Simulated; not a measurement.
# BiSb3O2: what a guessed cell relaxes into, part 2 of 3

The task: take a trial cell of BiSb3O2 to zero force and stress.

DFT PBE, scalar-relativistic, plane waves, PAW. Earlier steps stand in the parts before.

## (3) Rough relaxation on the coarse mesh

Input file input.yaml:

```yaml
crystal:
  lattice:
    - [0.0, 5.40944549, 5.40944549]
    - [5.40944549, 0.0, 5.40944549]
    - [5.40944549, 5.40944549, 0.0]
  atoms:
    - { symbol: Sb, position: [0.125, 0.125, 0.125] }
    - { symbol: Sb, position: [0.125, 0.125, 0.625] }
    - { symbol: Sb, position: [0.125, 0.625, 0.125] }
    - { symbol: Sb, position: [0.625, 0.125, 0.125] }
    - { symbol: Sb, position: [0.5, 0.5, 0.5] }
    - { symbol: Sb, position: [0.75, 0.75, 0.75] }
    - { symbol: Bi, position: [0.0, 0.0, 0.0] }
    - { symbol: Bi, position: [0.25, 0.25, 0.25] }
    - { symbol: O, position: [0.625, 0.625, 0.625] }
    - { symbol: O, position: [0.625, 0.625, 0.125] }
    - { symbol: O, position: [0.625, 0.125, 0.625] }
    - { symbol: O, position: [0.125, 0.625, 0.625] }
basis:
  ecutwfc: 420
kpoints:
  mp_grid: { grid: [4, 4, 4] }
hamiltonian:
  xc: pbe
scf:
  occupations: { method: gaussian, width: 0.1 }
  lower_state_search: "off"
output:
  forces: true
  stress: true
  eigenvalues: true
relax:
  adjacent_minimum: "off"
  f_tol: 0.04
  max_steps: 70
  cell: { stress_tol: 0.4 }
```

Run with:

```console
dft run input.yaml --threads 1 --pin off --max-ram 2560MiB --backend cpu --events-out ev --progress --plain --runs-dir out
```

Standard output:

```text
Warning: RAYON_NUM_THREADS=1 ignored (pool sized by the plan → 1); use --threads N
Engine: dft, x86_64-unknown-linux-gnu
Pseudopotentials: kind: paw
Pseudopotential: Sb, paw, valence charge 15, recommended cutoff 420 eV (normal), Sb.paw
Pseudopotential: Bi, paw, valence charge 15, recommended cutoff 420 eV (normal), Bi.paw
Pseudopotential: O, paw, valence charge 6, recommended cutoff 420 eV (normal), O.paw
Functional definition: PBE
  parameter kappa = 0.804
  parameter beta = 0.06672455060314922
  exchange = pbe_x(kappa = kappa, mu = beta*pi^2/3)
  correlation = pbe_c(beta = beta)
Crystal: 12 atoms, lattice volume = 316.583 Å³
Basis set: ecut = 420 eV, 6183 PW (Γ), exchange–correlation on 108×108×108 points (8 copies of the dense FFT grid, shifted against one another)
Bands: 87, of which v1, the nominal top of the filled ones, is band 72 counted from 1 (71 counted from 0)
Symmetry: 48 space group operations
Space group: Fd-3m (ITA 227), of the structure as read, at distance tolerance 6.8e-5 Å
k-points: 8 of 64
Non-local potential: Sb, projectors of the file, l = 0: 2, l = 1: 2, l = 2: 2, l = 3: 2
Non-local potential: Bi, projectors of the file, l = 0: 2, l = 1: 2, l = 2: 2, l = 3: 2
Non-local potential: O, projectors of the file, l = 0: 2, l = 1: 2, l = 2: 1
PAW form: soft (Blöchl's): semilocal exchange-correlation on the pseudo side does not see the compensation charge
PAW one-centre angular grid: Sb, 590 points (default); XC on 64 Gauss nodes
PAW one-centre angular grid: Bi, 590 points (default); XC on 64 Gauss nodes
PAW one-centre angular grid: O, 110 points (default); XC on 64 Gauss nodes
Initial density: superposition of atomic densities (neutral atoms: chi_scale 0, normalization atom), corrected by the library's trained network
Initial wavefunctions: pseudopotential atomic-orbital guess
Functional: x = pbe(κ = 0.804, μ = 0.2195149727645171), c = pbe(β = 0.06672455060314922)
SCF iter   1: F=—  HF=-65938.879863 eV  |F-HF|=—  |Δ(HF+E_count)|=         —  Δρ=1.30e-2  dr2=1.03e0  ethr=1.77e-3  ⟨swp⟩=9.6  Hψ=3178  notcnv=0  defer=13
preconditioner: auto → LDOS  [insulator: Δε(μ)=0.228 eV  Ē_g=9.184 eV  σ=0.100 eV  W_gap=0.83  n_scr=64 (ndim 8)  ℏωp=16.7 eV  f_vac=0.012  D(μ)=4.43/eV (n_scr^D=14)  ε∞_Penn≈4.3  β→1.0]
SCF iter   2: F=—  HF=-65938.744039 eV  |F-HF|=—  |Δ(HF+E_count)|=   1.36e-1  Δρ=6.79e-3  dr2=1.33e-1  ethr=7.18e-4  ⟨swp⟩=2.0  Hψ=994  notcnv=0  defer=56
SCF iter   3: F=—  HF=-65938.721367 eV  |F-HF|=—  |Δ(HF+E_count)|=   2.27e-2  Δρ=1.78e-3  dr2=1.64e-2  ethr=9.25e-5  ⟨swp⟩=2.0  Hψ=1003  notcnv=0  defer=56
SCF iter   4: F=—  HF=-65938.719526 eV  |F-HF|=—  |Δ(HF+E_count)|=   1.84e-3  Δρ=2.46e-4  dr2=2.24e-4  ethr=1.14e-5  ⟨swp⟩=2.0  Hψ=731  notcnv=0  defer=56
SCF iter   5: F=—  HF=-65938.719510 eV  |F-HF|=—  |Δ(HF+E_count)|=   1.61e-5  Δρ=4.57e-5  dr2=5.44e-6  ethr=1.55e-7  ⟨swp⟩=2.0  Hψ=1117  notcnv=0  defer=56
SCF iter   6: F=—  HF=-65938.719447 eV  |F-HF|=—  |Δ(HF+E_count)|=   6.37e-5  Δρ=1.53e-5  dr2=8.81e-7  ethr=3.78e-9  ⟨swp⟩=2.0  Hψ=1241  notcnv=0  defer=56
SCF iter   7: F=-65938.719447 eV  HF=-65938.719447 eV  |F-HF|=1.67e-8  |Δ(HF+E_count)|=   3.35e-7  Δρ=4.96e-6  dr2=8.46e-8  ethr=6.94e-11  ⟨swp⟩=14.5  Hψ=4408  notcnv=0
SCF 1 converged in 7 iterations: F = -65938.719447 eV  dr2 = 8.46e-8
relax step   1: F+E_penalty+E_count = -65938.71944686 eV  Δ(F+E_penalty+E_count) = +0.000e0 eV  max|allowed force component| = 4.684e-17 eV/Å  Δτ_max = 0.0000 Å  P = +23.834 GPa  Ω = 316.583 Å³  (7 SCF iters, dr2 threshold 1.00e-7 eV, accepted)
Crystal: 12 atoms, lattice volume = 365.178 Å³
Basis set: ecut = 420 eV, 7119 PW (Γ), exchange–correlation on 108×108×108 points (8 copies of the dense FFT grid, shifted against one another)
Initial density: handed on by an earlier stage of this run
Initial wavefunctions: those handed on with the density
iter 1 solved again at ethr=7.94e-4 eV; its pass at ethr=3.10e-3 eV (dr2=1.14e0 eV) is discarded
SCF iter   1: F=—  HF=-65943.770899 eV  |F-HF|=—  |Δ(HF+E_count)|=         —  Δρ=9.34e-3  dr2=1.13e0  ethr=7.94e-4  ⟨swp⟩=2.5  Hψ=4144  notcnv=0
preconditioner: auto → LDOS  [insulator: Δε(μ)=0.181 eV  Ē_g=8.434 eV  σ=0.100 eV  W_gap=0.78  n_scr=64 (ndim 8)  ℏωp=15.5 eV  f_vac=0.106  D(μ)=3.40/eV (n_scr^D=14)  ε∞_Penn≈4.4  β→1.0]
SCF iter   2: F=—  HF=-65943.704835 eV  |F-HF|=—  |Δ(HF+E_count)|=   6.61e-2  Δρ=1.06e-2  dr2=1.16e0  ethr=7.84e-4  ⟨swp⟩=4.5  Hψ=1131  notcnv=0  defer=1
SCF iter   3: F=—  HF=-65943.580171 eV  |F-HF|=—  |Δ(HF+E_count)|=   1.25e-1  Δρ=1.98e-3  dr2=3.63e-2  ethr=7.84e-4  ⟨swp⟩=2.6  Hψ=869  notcnv=0  defer=36
SCF iter   4: F=—  HF=-65943.576515 eV  |F-HF|=—  |Δ(HF+E_count)|=   3.66e-3  Δρ=4.94e-4  dr2=1.02e-3  ethr=2.52e-5  ⟨swp⟩=2.0  Hψ=758  notcnv=0  defer=36
SCF iter   5: F=—  HF=-65943.576310 eV  |F-HF|=—  |Δ(HF+E_count)|=   2.05e-4  Δρ=1.04e-4  dr2=1.60e-4  ethr=7.06e-7  ⟨swp⟩=2.0  Hψ=914  notcnv=0  defer=36
SCF iter   6: F=—  HF=-65943.576300 eV  |F-HF|=—  |Δ(HF+E_count)|=   9.90e-6  Δρ=7.32e-5  dr2=3.16e-5  ethr=1.11e-7  ⟨swp⟩=2.0  Hψ=833  notcnv=0  defer=36
SCF iter   7: F=-65943.576300 eV  HF=-65943.576300 eV  |F-HF|=3.66e-7  |Δ(HF+E_count)|=   4.84e-8  Δρ=1.18e-5  dr2=7.89e-7  ethr=8.33e-10  ⟨swp⟩=13.5  Hψ=3717  notcnv=0
SCF 2 converged in 7 iterations: F = -65943.576300 eV  dr2 = 7.89e-7
relax step   2: F+E_penalty+E_count = -65943.57629968 eV  Δ(F+E_penalty+E_count) = -4.857e0 eV  max|allowed force component| = 7.705e-17 eV/Å  Δτ_max = 0.0000 Å  P = +9.961 GPa  Ω = 365.178 Å³  energy of the carried Pulay correction = -5.334e-2 eV  (7 SCF iters, dr2 threshold 1.20e-6 eV, accepted)
Crystal: 12 atoms, lattice volume = 410.236 Å³
Basis set: ecut = 420 eV, 7991 PW (Γ), exchange–correlation on 108×108×108 points (8 copies of the dense FFT grid, shifted against one another)
iter 1 solved again at ethr=5.02e-4 eV; its pass at ethr=3.10e-3 eV (dr2=7.23e-1 eV) is discarded
SCF iter   1: F=—  HF=-65945.319647 eV  |F-HF|=—  |Δ(HF+E_count)|=         —  Δρ=7.33e-3  dr2=7.14e-1  ethr=5.02e-4  ⟨swp⟩=1.1  Hψ=4083  notcnv=0
preconditioner: auto → LDOS  [metal: Δε(μ)=0.041 eV  Ē_g=7.899 eV  σ=0.100 eV  W_gap=0.22  n_scr=64 (ndim 8)  ℏωp=14.7 eV  f_vac=0.149  D(μ)=6.06/eV (n_scr^D=26)  β→1.0]
SCF iter   2: F=—  HF=-65945.215968 eV  |F-HF|=—  |Δ(HF+E_count)|=   1.04e-1  Δρ=2.68e-3  dr2=6.85e-2  ethr=4.96e-4  ⟨swp⟩=3.0  Hψ=923  notcnv=0
SCF iter   3: F=—  HF=-65945.212369 eV  |F-HF|=—  |Δ(HF+E_count)|=   3.60e-3  Δρ=1.02e-3  dr2=1.21e-2  ethr=4.76e-5  ⟨swp⟩=2.0  Hψ=934  notcnv=0
SCF iter   4: F=—  HF=-65945.211180 eV  |F-HF|=—  |Δ(HF+E_count)|=   1.19e-3  Δρ=2.10e-4  dr2=2.60e-4  ethr=8.42e-6  ⟨swp⟩=2.0  Hψ=747  notcnv=0
SCF iter   5: F=—  HF=-65945.211115 eV  |F-HF|=—  |Δ(HF+E_count)|=   6.43e-5  Δρ=1.17e-4  dr2=1.04e-4  ethr=1.81e-7  ⟨swp⟩=2.0  Hψ=1234  notcnv=0
SCF iter   6: F=—  HF=-65945.211114 eV  |F-HF|=—  |Δ(HF+E_count)|=   1.42e-6  Δρ=2.59e-5  dr2=5.75e-6  ethr=7.21e-8  ⟨swp⟩=1.4  Hψ=674  notcnv=0
SCF iter   7: F=-65945.211114 eV  HF=-65945.211114 eV  |F-HF|=1.32e-7  |Δ(HF+E_count)|=   1.07e-8  Δρ=8.20e-6  dr2=3.19e-7  ethr=8.33e-10  ⟨swp⟩=12.0  Hψ=3304  notcnv=0
SCF 3 converged in 7 iterations: F = -65945.211114 eV  dr2 = 3.19e-7
relax step   3: F+E_penalty+E_count = -65945.21111372 eV  Δ(F+E_penalty+E_count) = -1.635e0 eV  max|allowed force component| = 6.341e-17 eV/Å  Δτ_max = 0.0000 Å  P = +2.558 GPa  Ω = 410.236 Å³  energy of the carried Pulay correction = -9.648e-2 eV  (7 SCF iters, dr2 threshold 1.20e-6 eV, accepted)
[... 11 lines left out ...]
relax step   4: F+E_penalty+E_count = -65945.35757264 eV  Δ(F+E_penalty+E_count) = -1.465e-1 eV  max|allowed force component| = 5.474e-17 eV/Å  Δτ_max = 0.0000 Å  P = +0.349 GPa  Ω = 428.479 Å³  energy of the carried Pulay correction = -1.125e-1 eV  (6 SCF iters, dr2 threshold 1.20e-6 eV, accepted)
[... 12 lines left out ...]
relax step   5: F+E_penalty+E_count = -65945.85685239 eV  Δ(F+E_penalty+E_count) = -4.993e-1 eV  max|allowed force component| = 5.513e-17 eV/Å  Δτ_max = 0.0000 Å  P = +1.844 GPa  Ω = 428.479 Å³  stress off target by 1.84e0 GPa  SCF on the basis re-selected at this cell (its energy is not comparable with the rows above)  (7 SCF iters)
[... 12 lines left out ...]
relax step   6: F+E_penalty+E_count = -65945.96037816 eV  Δ(F+E_penalty+E_count) = -1.035e-1 eV  max|allowed force component| = 9.329e-17 eV/Å  Δτ_max = 0.0000 Å  P = +0.566 GPa  Ω = 444.660 Å³  energy of the carried Pulay correction = -1.604e-2 eV  (6 SCF iters, dr2 threshold 1.20e-6 eV, accepted)
[... 11 lines left out ...]
relax step   7: F+E_penalty+E_count = -65945.96418818 eV  Δ(F+E_penalty+E_count) = -3.810e-3 eV  max|allowed force component| = 8.230e-17 eV/Å  Δτ_max = 0.0000 Å  P = -0.027 GPa  Ω = 453.397 Å³  energy of the carried Pulay correction = -2.663e-2 eV  (6 SCF iters, dr2 threshold 8.00e-7 eV, accepted)
iter 1 solved again at ethr=1.32e-6 eV; its pass at ethr=3.10e-3 eV (dr2=1.90e-3 eV) is discarded
SCF iter   1: F=—  HF=-65945.985206 eV  |F-HF|=—  |Δ(HF+E_count)|=         —  Δρ=3.22e-4  dr2=1.31e-4  ethr=1.32e-6  ⟨swp⟩=3.0  Hψ=4864  notcnv=0
preconditioner: auto → LDOS  [metal: Δε(μ)=0.067 eV  Ē_g=7.456 eV  σ=0.100 eV  W_gap=0.36  n_scr=88 (ndim 8)  ℏωp=14.0 eV  f_vac=0.187  D(μ)=11.40/eV (n_scr^D=64)  β→1.0]
SCF iter   2: F=—  HF=-65945.991400 eV  |F-HF|=—  |Δ(HF+E_count)|=   6.19e-3  Δρ=2.24e-4  dr2=2.64e-4  ethr=9.11e-8  ⟨swp⟩=2.0  Hψ=968  notcnv=0
SCF iter   3: F=—  HF=-65945.991387 eV  |F-HF|=—  |Δ(HF+E_count)|=   1.27e-5  Δρ=4.23e-5  dr2=1.49e-5  ethr=9.11e-8  ⟨swp⟩=2.0  Hψ=950  notcnv=0
SCF iter   4: F=—  HF=-65945.991359 eV  |F-HF|=—  |Δ(HF+E_count)|=   2.76e-5  Δρ=3.20e-5  dr2=6.21e-6  ethr=1.04e-8  ⟨swp⟩=2.0  Hψ=1117  notcnv=0
SCF iter   5: F=—  HF=-65945.991617 eV  |F-HF|=—  |Δ(HF+E_count)|=   2.58e-4  Δρ=1.40e-5  dr2=1.12e-6  ethr=4.32e-9  ⟨swp⟩=1.1  Hψ=697  notcnv=0
SCF iter   6: F=—  HF=-65945.991617 eV  |F-HF|=—  |Δ(HF+E_count)|=   1.10e-7  Δρ=2.84e-6  dr2=5.03e-8  ethr=7.75e-10  ⟨swp⟩=1.0  Hψ=696  notcnv=0
SCF iter   7: F=-65945.991617 eV  HF=-65945.991617 eV  |F-HF|=1.16e-10  |Δ(HF+E_count)|=  1.75e-10  Δρ=3.04e-7  dr2=4.84e-10  ethr=5.33e-12  ⟨swp⟩=7.4  Hψ=2849  notcnv=0
SCF 8 converged in 7 iterations: F = -65945.991617 eV  dr2 = 4.84e-10
relax step   8: F+E_penalty+E_count = -65945.99161706 eV  Δ(F+E_penalty+E_count) = -2.743e-2 eV  max|allowed force component| = 8.645e-17 eV/Å  Δτ_max = 0.0000 Å  P = -0.022 GPa  Ω = 453.397 Å³  stress off target by 2.15e-2 GPa  SCF on the basis re-selected at this cell (its energy is not comparable with the rows above)  (7 SCF iters)
basis re-selected at this cell: Δ(F+E_penalty+E_count) = -2.743e-2 eV, ΔP = +0.005 GPa vs the last step (what re-selecting the basis moved, of the pressure what is left beyond the Pulay correction that the steps carried, after the strain that the cell walked since its last selection, with what the two solves' SCF thresholds leave and, on support functions, any second-order correction that the steps lacked; it is no measure of the basis error at this ecutwfc). This SCF's stress stands 2.15e-2 GPa from its target on what of the cell is left free (relax.cell.stress_tol is 4.00e-1 GPa) and its largest allowed force component is 8.64e-17 eV/Å (relax.f_tol is 4.00e-2 eV/Å): within both
SCF converged after 7 iterations
Free energy (F): -65945.991617 eV
Harris-Foulkes:  -65945.991617 eV  (|F-HF|=1.16e-10)
Internal energy: -65945.934471 eV  (E = F + TS)
E sigma→0 (E₀):  -65945.963044 eV
Entropy (-TS):   -0.057146 eV (-4.762 meV/atom)
Fermi energy:    3.356328 eV
--- Per-component energies (eV) ---
  E_band       = -2071.543137
  E_kinetic    = 2509.080557
  E_local      = -18731.857217  (includes V_loc(G=0)·N_el)
  E_nonlocal   = 3480.449386
  E_hartree    = 7773.684254
  E_xc         = -1410.889395
  E_vxc        = -1217.725880  (∫ρ·V_xc dr)
  E_paw        = -49396.624183  (= ΣΔE_a)
  E_vpaw       = -3658.867191  (= ΣTr[D̂ρ^β])
  E_aug_tail   = 0.008166  (compensation charges beyond the density's cutoff)
  E_ewald      = -10169.786039
  E_smearing   = -0.057146  (= −TS)
  E_closure    = 0.000000  (closes the sum)
  Σ components = -65945.991617   (vs F -65945.991617, Δ=0.00e0)
--- Forces (eV/Å), atoms counted from 1 ---
  atom   1  Sb     0.00000000    -0.00000000    -0.00000000
  atom   2  Sb     0.00000000    -0.00000000    -0.00000000
  atom   3  Sb     0.00000000    -0.00000000    -0.00000000
  atom   4  Sb     0.00000000    -0.00000000    -0.00000000
  atom   5  Sb     0.00000000     0.00000000     0.00000000
  atom   6  Sb    -0.00000000    -0.00000000    -0.00000000
  atom   7  Bi    -0.00000000    -0.00000000    -0.00000000
  atom   8  Bi     0.00000000     0.00000000     0.00000000
  atom   9  O      0.00000000    -0.00000000    -0.00000000
  atom  10  O      0.00000000    -0.00000000    -0.00000000
  atom  11  O      0.00000000    -0.00000000    -0.00000000
  atom  12  O      0.00000000    -0.00000000    -0.00000000
  max |Σ_I F_I| component: 7.29e-17 eV/Å
--- Stress (GPa, compression-positive) ---
       -0.021509       0.000000       0.000000
        0.000000      -0.021509       0.000000
        0.000000       0.000000      -0.021509
  P = ⅓ Tr σ = -0.0215 GPa (-0.215 kbar)
--- Band table (eV; the first three rows and the last of 8) ---
  k-point 0: bands = ["-26.2739", "-26.2739", "-26.2738", "-26.2738", "-26.2668", "-26.2668", "-26.2668", "-26.2661", "-26.2661", "-26.2661", "-25.8629", "-25.8629", "-25.8629", "-25.8598", "-25.7293", "-25.7293", "-25.7249", "-25.7249", "-25.7249", "-25.7186", "-25.7186", "-25.7186", "-25.5874", "-25.5874", "-25.5874", "-25.5871", "-25.5871", "-25.5864", "-25.5864", "-25.5864", "-20.1030", "-20.1030", "-20.1030", "-20.0593", "-20.0593", "-20.0593", "-20.0047", "-20.0047", "-19.9893", "-19.9893", "-12.0146", "-11.8580", "-11.8580", "-11.8580", "-9.9315", "-9.0745", "-5.8856", "-5.8856", "-5.8856", "-5.2135", "-4.2738", "-1.9937", "-1.2217", "-1.2217", "-1.2217", "0.7684", "0.7684", "0.7684", "2.0534", "2.0534", "2.5111", "2.5111", "2.5111", "3.0153", "3.0153", "3.0153", "3.2606", "3.2606", "3.4820", "3.4820", "3.4820", "3.6702", "3.8512", "3.8512", "3.8512", "3.9027", "3.9027", "3.9027", "4.4170", "4.4170", "4.4170", "6.5994", "6.5994", "6.5994", "7.2122", "8.0797", "8.9160"]
  k-point 1: bands = ["-26.2739", "-26.2739", "-26.2738", "-26.2738", "-26.2668", "-26.2668", "-26.2667", "-26.2662", "-26.2661", "-26.2661", "-25.8629", "-25.8629", "-25.8625", "-25.8601", "-25.7286", "-25.7286", "-25.7249", "-25.7246", "-25.7246", "-25.7197", "-25.7197", "-25.7186", "-25.5874", "-25.5873", "-25.5873", "-25.5871", "-25.5871", "-25.5865", "-25.5865", "-25.5864", "-20.1021", "-20.1021", "-20.0974", "-20.0649", "-20.0603", "-20.0603", "-20.0030", "-20.0030", "-19.9909", "-19.9909", "-11.9987", "-11.8752", "-11.8580", "-11.8580", "-9.8665", "-9.2039", "-5.8902", "-5.8902", "-5.6013", "-5.1288", "-4.3916", "-2.9215", "-1.1566", "-1.1566", "-0.2015", "0.7832", "0.7832", "1.0161", "2.0713", "2.0713", "2.2250", "2.4076", "2.4076", "2.7446", "2.8981", "2.8981", "3.0293", "3.1311", "3.1311", "3.2315", "3.2363", "3.2363", "3.5762", "3.5762", "3.8318", "4.3295", "4.3295", "4.4991", "4.9254", "4.9449", "4.9449", "6.2550", "6.4867", "6.4867", "7.3814", "8.5739", "9.0694"]
  k-point 2: bands = ["-26.2738", "-26.2738", "-26.2738", "-26.2738", "-26.2668", "-26.2668", "-26.2666", "-26.2663", "-26.2661", "-26.2661", "-25.8629", "-25.8629", "-25.8620", "-25.8606", "-25.7278", "-25.7278", "-25.7250", "-25.7237", "-25.7237", "-25.7213", "-25.7213", "-25.7186", "-25.5874", "-25.5873", "-25.5873", "-25.5870", "-25.5870", "-25.5867", "-25.5867", "-25.5864", "-20.1011", "-20.1011", "-20.0883", "-20.0740", "-20.0613", "-20.0613", "-20.0008", "-20.0008", "-19.9931", "-19.9931", "-11.9765", "-11.8987", "-11.8580", "-11.8580", "-9.7702", "-9.3594", "-5.8948", "-5.8948", "-5.2186", "-5.0074", "-4.5401", "-3.5935", "-1.0866", "-1.0866", "0.7950", "0.7950", "0.9202", "1.3252", "1.4582", "2.1045", "2.1119", "2.1119", "2.2152", "2.2152", "2.8983", "2.8983", "3.0257", "3.0257", "3.0441", "3.0448", "3.0448", "3.1053", "3.5223", "3.5223", "3.8117", "4.5773", "4.5773", "4.7349", "5.3269", "5.3269", "5.5716", "5.8163", "6.3644", "6.3644", "7.5575", "8.8507", "9.0173"]
  k-point 7: bands = ["-26.2738", "-26.2738", "-26.2738", "-26.2738", "-26.2668", "-26.2668", "-26.2665", "-26.2665", "-26.2661", "-26.2661", "-25.8628", "-25.8628", "-25.8613", "-25.8613", "-25.7268", "-25.7268", "-25.7252", "-25.7252", "-25.7221", "-25.7221", "-25.7205", "-25.7205", "-25.5873", "-25.5873", "-25.5871", "-25.5871", "-25.5869", "-25.5869", "-25.5866", "-25.5866", "-20.0993", "-20.0993", "-20.0812", "-20.0812", "-20.0632", "-20.0632", "-19.9969", "-19.9969", "-19.9968", "-19.9968", "-11.9380", "-11.9380", "-11.8581", "-11.8581", "-9.5833", "-9.5833", "-5.9031", "-5.9031", "-4.7852", "-4.7852", "-4.4803", "-4.4803", "-0.9487", "-0.9487", "0.8468", "0.8468", "1.3933", "1.3933", "1.5916", "1.5916", "1.9999", "1.9999", "2.3657", "2.3657", "2.6843", "2.6843", "2.7411", "2.7411", "2.9936", "2.9936", "3.2823", "3.2823", "3.3102", "3.3102", "3.9680", "3.9680", "4.8647", "4.8647", "5.7242", "5.7242", "6.1676", "6.1676", "6.1822", "6.1822", "8.0497", "8.0497", "8.2969"]
--- Relaxed structure (6 steps of the walk, 6 accepted, 2 SCFs on fresh bases) ---
  F+E_penalty+E_count = -65945.99161706 eV   max|allowed force component| = 8.645e-17 eV/Å   (the final SCF, on the basis selected at the relaxed cell)
  cell:  # Å, volume = 453.3968 Å³
    - [-1.5938960757682963e-33, 6.097467183729151, 6.097467183729151]
    - [6.097467183729151, -7.133520728772379e-34, 6.097467183729151]
    - [6.097467183729151, 6.097467183729151, -9.856360276132408e-34]
  atoms:
    - { symbol: Sb, position: [0.125, 0.125, 0.125] }
    - { symbol: Sb, position: [0.125, 0.125, 0.625] }
    - { symbol: Sb, position: [0.125, 0.625, 0.125] }
    - { symbol: Sb, position: [0.625, 0.125, 0.125] }
    - { symbol: Sb, position: [0.5, 0.5, 0.5] }
    - { symbol: Sb, position: [0.75, 0.75, 0.75] }
    - { symbol: Bi, position: [1.621362412920066e-33, -1.544716864064861e-33, -1.0859561676105614e-33] }
    - { symbol: Bi, position: [0.25, 0.25, 0.25] }
    - { symbol: O, position: [0.625, 0.625, 0.625] }
    - { symbol: O, position: [0.625, 0.625, 0.125] }
    - { symbol: O, position: [0.625, 0.125, 0.625] }
    - { symbol: O, position: [0.125, 0.625, 0.625] }
```

It took 2.1 min on 1 thread of Intel Xeon Platinum 8488C (Sapphire Rapids), shared host; peak memory 0.88 GiB.

Step by step:

```
step  energy from step 1 (eV/cell)  largest force component (eV/Å)  pressure (GPa)  volume (Å³)
   1                        0.0000                          0.0000           23.83       316.58
   2                       -4.8569                          0.0000            9.96       365.18
   3                       -6.4917                          0.0000            2.56       410.24
   4                       -6.6381                          0.0000            0.35       428.48
   5                       -7.1374                          0.0000            1.84       428.48
   6                       -7.2409                          0.0000            0.57       444.66
   7                       -7.2447                          0.0000           -0.03       453.40
   8                       -7.2722                          0.0000           -0.02       453.40
```

Step 1 is the start. Steps 5, 8 each repeat the geometry before them on a plane-wave basis chosen anew, so the energy can jump there without any move.

|  | before | after | change |
| --- | --- | --- | --- |
| a (Å) | 7.650 | 8.623 | +12.7 % |
| b (Å) | 7.650 | 8.623 | +12.7 % |
| c (Å) | 7.650 | 8.623 | +12.7 % |
| volume (Å³/atom) | 26.38 | 37.78 | +43.2 % |
| shortest distance (Å) | 2.342 | 2.640 | +12.7 % |
| space group (0.01 Å) | Fd-3m | Fd-3m | same |

Forces and stress were held to the start's 48 operations: a distortion of lower symmetry was not tested.

[end of part 2 of 3]
